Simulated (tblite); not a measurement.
# GFN1-xTB run of C4H8O3 (2-methoxy-1,3-dioxolane)

What is the solvation energy at fixed shape (GBSA, acetone) of C4H8O3 (2-methoxy-1,3-dioxolane) at GFN1-xTB? The job is set up through a Python script.

Program for the calculation: tblite 0.8.0.

4 further runs of the same task are left out: 4 set aside as unsound or not needed.

### Step 1. Starting point

C4H8O3: 15 atoms, total charge 0, spin state singlet. SMILES: `COC1OCCO1`. The coordinates come from a GFN2-xTB relaxation. This is one conformer, not always the lowest.

Bond lengths: C1–O2 1.411 Å, O2–C3 1.395 Å, C3–O4 1.394 Å, O4–C5 1.419 Å, C5–C6 1.544 Å, C3–O7 1.377 Å, C6–O7 1.420 Å, C1–H8 1.087 Å, C1–H9 1.096 Å, C1–H10 1.094 Å, C3–H11 1.102 Å, C5–H12 1.091 Å, C5–H13 1.094 Å, C6–H14 1.090 Å, C6–H15 1.094 Å. Some angles: C1–O2–C3 113.9°, O2–C3–O4 112.0°, O2–C3–O7 109.0°, O4–C3–O7 106.8°, C3–O4–C5 106.2°, O4–C5–C6 104.0°, C5–C6–O7 103.7°, C3–O7–C6 106.0°, O2–C1–H8 106.0°, O2–C1–H9 110.7°.

### Step 2. Energy and gradient at GFN1-xTB

The input, geom.xyz:

```xyz
15

C      0.482830    -1.458910     1.746170
O     -0.175120    -1.154480     0.535480
C      0.610000    -0.440470    -0.369980
O      0.802070     0.880260     0.033330
C     -0.332180     1.602710    -0.420460
C     -0.942000     0.693030    -1.509310
O     -0.034430    -0.395820    -1.585920
H     -0.238460    -2.004700     2.349290
H      1.363980    -2.083030     1.560840
H      0.792330    -0.546250     2.264050
H      1.597900    -0.915650    -0.485470
H      0.020680     2.559920    -0.806060
H     -1.031680     1.767440     0.404300
H     -0.980360     1.159700    -2.493930
H     -1.935550     0.336250    -1.222340
```

The input, calc.py:

```python
import json
import numpy as np
from tblite.interface import Calculator
from tblite.interface import symbols_to_numbers

symbols = list(map(str, np.loadtxt("geom.xyz", skiprows=2, usecols=0, dtype=str, ndmin=1)))
numbers = np.array(symbols_to_numbers(symbols))
positions = np.loadtxt("geom.xyz", skiprows=2, usecols=(1, 2, 3), ndmin=2) / 0.52917721

tb = Calculator("GFN1-xTB", numbers, positions, charge=0, uhf=0)
sp = tb.singlepoint()

print(f"Total energy: {sp.get('energy') * 2625.4996:.8f} kJ/mol")
eps = np.atleast_2d(sp.get("orbital-energies")) * 27.211386
occ = np.atleast_2d(sp.get("orbital-occupations"))
filled = occ.sum(axis=0) if eps.shape[0] == 1 else occ[0]
homo = np.nonzero(filled > 0.5)[0].max()
print("  MO   occupation   energy/eV")
for i in range(max(0, homo - 4), min(eps.shape[1], homo + 5)):
    print(f"{i + 1:4d} {filled[i]:10.4f} {eps[0, i]:12.4f}")
mu = sp.get("dipole") * 2.541746
print(f"Dipole moment: {np.linalg.norm(mu):.4f} D, components " + " ".join(f"{c:.4f}" for c in mu))
q = sp.get("charges")
g = sp.get("gradient")
print("atom     charge      dE/dx        dE/dy        dE/dz   (Eh/bohr)")
for i, s in enumerate(symbols):
    print(f"{s:<2}{i + 1:<3} {q[i]:9.4f} {g[i, 0]:12.7f} {g[i, 1]:12.7f} {g[i, 2]:12.7f}")
print(f"gradient norm {np.linalg.norm(g):.6f} Eh/bohr")
out = {k: np.asarray(sp.get(k)).tolist() for k in ("energy", "gradient", "charges", "dipole", "orbital-energies", "orbital-occupations")}
out.update(symbols=symbols, positions=(positions * 0.529177210903).tolist())
json.dump(out, open("results.json", "w"))
```

Run with:

```bash
$ python calc.py
```

Standard output:

```text
------------------------------------------------------------
  cycle        total energy    energy error   density error
------------------------------------------------------------
      1     -26.51175743331  -2.6699120E+01   6.0239531E-01
      2     -26.88123469746  -3.6947726E-01   3.2009530E-01
      3     -26.88751498381  -6.2802864E-03   1.3538640E-01
      4     -26.88786453052  -3.4954670E-04   9.1034686E-03
      5     -26.88807068643  -2.0615591E-04   3.8177208E-03
      6     -26.88809484465  -2.4158217E-05   2.5765813E-03
      7     -26.88811630053  -2.1455879E-05   5.3230925E-05
      8     -26.88811630004   4.8858695E-10   3.3755386E-05
      9     -26.88811630401  -3.9765595E-09   1.6730356E-06
------------------------------------------------------------

 total:                                   0.011 sec
Total energy: -70594.73860094 kJ/mol
  MO   occupation   energy/eV
  17     2.0000     -13.8865
  18     2.0000     -13.5642
  19     2.0000     -12.8004
  20     2.0000     -12.5916
  21     2.0000     -12.3677
  22     0.0000      -3.6963
  23     0.0000      -3.4572
  24     0.0000      -3.1972
  25     0.0000      -2.8248
Dipole moment: 1.6389 D, components -0.2991 1.2099 1.0642
atom     charge      dE/dx        dE/dy        dE/dz   (Eh/bohr)
C 1      0.1714    0.0021153   -0.0002292    0.0009239
O 2     -0.4697    0.0052751    0.0029724   -0.0050609
C 3      0.6088   -0.0112117    0.0050891    0.0038944
O 4     -0.4693    0.0022342   -0.0046933   -0.0030816
C 5      0.1818   -0.0036734    0.0009159   -0.0007582
C 6      0.1823   -0.0032494    0.0025522    0.0017259
O 7     -0.4498    0.0052311   -0.0025654    0.0052076
H 8      0.0370    0.0000478    0.0014087   -0.0032544
H 9      0.0150   -0.0016438    0.0015425   -0.0006766
H 10     0.0254   -0.0002415   -0.0013371   -0.0014664
H 11     0.0445   -0.0025393    0.0015059    0.0007324
H 12     0.0310    0.0013412   -0.0032332    0.0018501
H 13     0.0277    0.0021420   -0.0010519   -0.0013083
H 14     0.0318    0.0014376   -0.0028049    0.0015837
H 15     0.0323    0.0027347   -0.0000717   -0.0003116
gradient norm 0.021010 Eh/bohr
```

Run time: 0.24 s. Hardware: 1 thread of Arm Neoverse N1, shared host.

### Step 3. A single-point energy at GFN1-xTB (GBSA acetone)

The input, job.py:

```python
"""GFN1-xTB single point"""
import json
import numpy as np
from tblite.interface import Calculator

symbols = ["C", "O", "C", "O", "C", "C", "O", "H", "H", "H", "H", "H", "H", "H", "H"]
numbers = np.array([6, 8, 6, 8, 6, 6, 8, 1, 1, 1, 1, 1, 1, 1, 1])
positions = np.array([
    [0.482830, -1.458910, 1.746170],
    [-0.175120, -1.154480, 0.535480],
    [0.610000, -0.440470, -0.369980],
    [0.802070, 0.880260, 0.033330],
    [-0.332180, 1.602710, -0.420460],
    [-0.942000, 0.693030, -1.509310],
    [-0.034430, -0.395820, -1.585920],
    [-0.238460, -2.004700, 2.349290],
    [1.363980, -2.083030, 1.560840],
    [0.792330, -0.546250, 2.264050],
    [1.597900, -0.915650, -0.485470],
    [0.020680, 2.559920, -0.806060],
    [-1.031680, 1.767440, 0.404300],
    [-0.980360, 1.159700, -2.493930],
    [-1.935550, 0.336250, -1.222340],
]) / 0.52917721

tb = Calculator("GFN1-xTB", numbers, positions, charge=0, uhf=0)
tb.set("verbosity", 0)
tb.add("gbsa-solvation", "acetone")
wfn = tb.singlepoint()

print(f"Energy: {wfn.get('energy'):.8f} Eh")
eps = np.atleast_2d(wfn.get("orbital-energies")) * 27.211386
occ = np.atleast_2d(wfn.get("orbital-occupations"))
filled = occ.sum(axis=0) if eps.shape[0] == 1 else occ[0]
homo = np.nonzero(filled > 0.5)[0].max()
print("  MO   occupation   energy/eV")
for i in range(max(0, homo - 4), min(eps.shape[1], homo + 5)):
    print(f"{i + 1:4d} {filled[i]:10.4f} {eps[0, i]:12.4f}")
mu = wfn.get("dipole") * 2.541746
print(f"dipole: {np.linalg.norm(mu):.4f} D, components " + " ".join(f"{c:.4f}" for c in mu))
q = wfn.get("charges")
print("Charges:", " ".join(f"{s}{i + 1}={c:+.4f}" for i, (s, c) in enumerate(zip(symbols, q))))
out = {k: np.asarray(wfn.get(k)).tolist() for k in ("energy", "gradient", "charges", "dipole", "orbital-energies", "orbital-occupations")}
out.update(symbols=symbols, positions=(positions * 0.529177210903).tolist())
json.dump(out, open("results.json", "w"))
```

Run with:

```bash
$ python job.py
```

Standard output:

```text
Energy: -26.90105987 Eh
  MO   occupation   energy/eV
  17     2.0000     -14.0224
  18     2.0000     -13.6793
  19     2.0000     -13.0257
  20     2.0000     -12.7559
  21     2.0000     -12.5747
  22     0.0000      -3.6647
  23     0.0000      -3.4336
  24     0.0000      -3.1517
  25     0.0000      -2.9095
dipole: 1.7960 D, components -0.3302 1.3427 1.1461
Charges: C1=+0.1643 O2=-0.4939 C3=+0.6017 O4=-0.4864 C5=+0.1767 C6=+0.1772 O7=-0.4752 H8=+0.0456 H9=+0.0295 H10=+0.0328 H11=+0.0553 H12=+0.0459 H13=+0.0399 H14=+0.0468 H15=+0.0396
```

Run time: 0.24 s. Hardware: 1 thread of Arm Neoverse N1, shared host.

### Step 4. Outcome

At GFN1-xTB:

```
                                        quantity         value
                         gas phase: total energy  -26.88812 Eh
                        gas phase: dipole moment        1.64 D
                          gas phase: HOMO energy     -12.37 eV
                          gas phase: LUMO energy      -3.70 eV
                        gas phase: HOMO–LUMO gap       8.67 eV
             gas phase: largest force on an atom    0.664 eV/Å
                     GBSA, acetone: total energy  -26.90106 Eh
                    GBSA, acetone: dipole moment        1.80 D
                      GBSA, acetone: HOMO energy     -12.57 eV
                      GBSA, acetone: LUMO energy      -3.66 eV
                    GBSA, acetone: HOMO–LUMO gap       8.91 eV
         GBSA, acetone: largest force on an atom    0.878 eV/Å
energy change from gas to solvent at fixed shape     -0.352 eV
```

**Reading.** The solvent model (GBSA, acetone) lowers the energy by 0.35 eV (−34.0 kJ/mol) at the same shape. The largest force (GBSA, acetone) is 0.88 eV/Å: the shape isn't a stationary point for this species at this level. The largest force (gas phase) is 0.66 eV/Å: the shape isn't a stationary point for this species at this level.
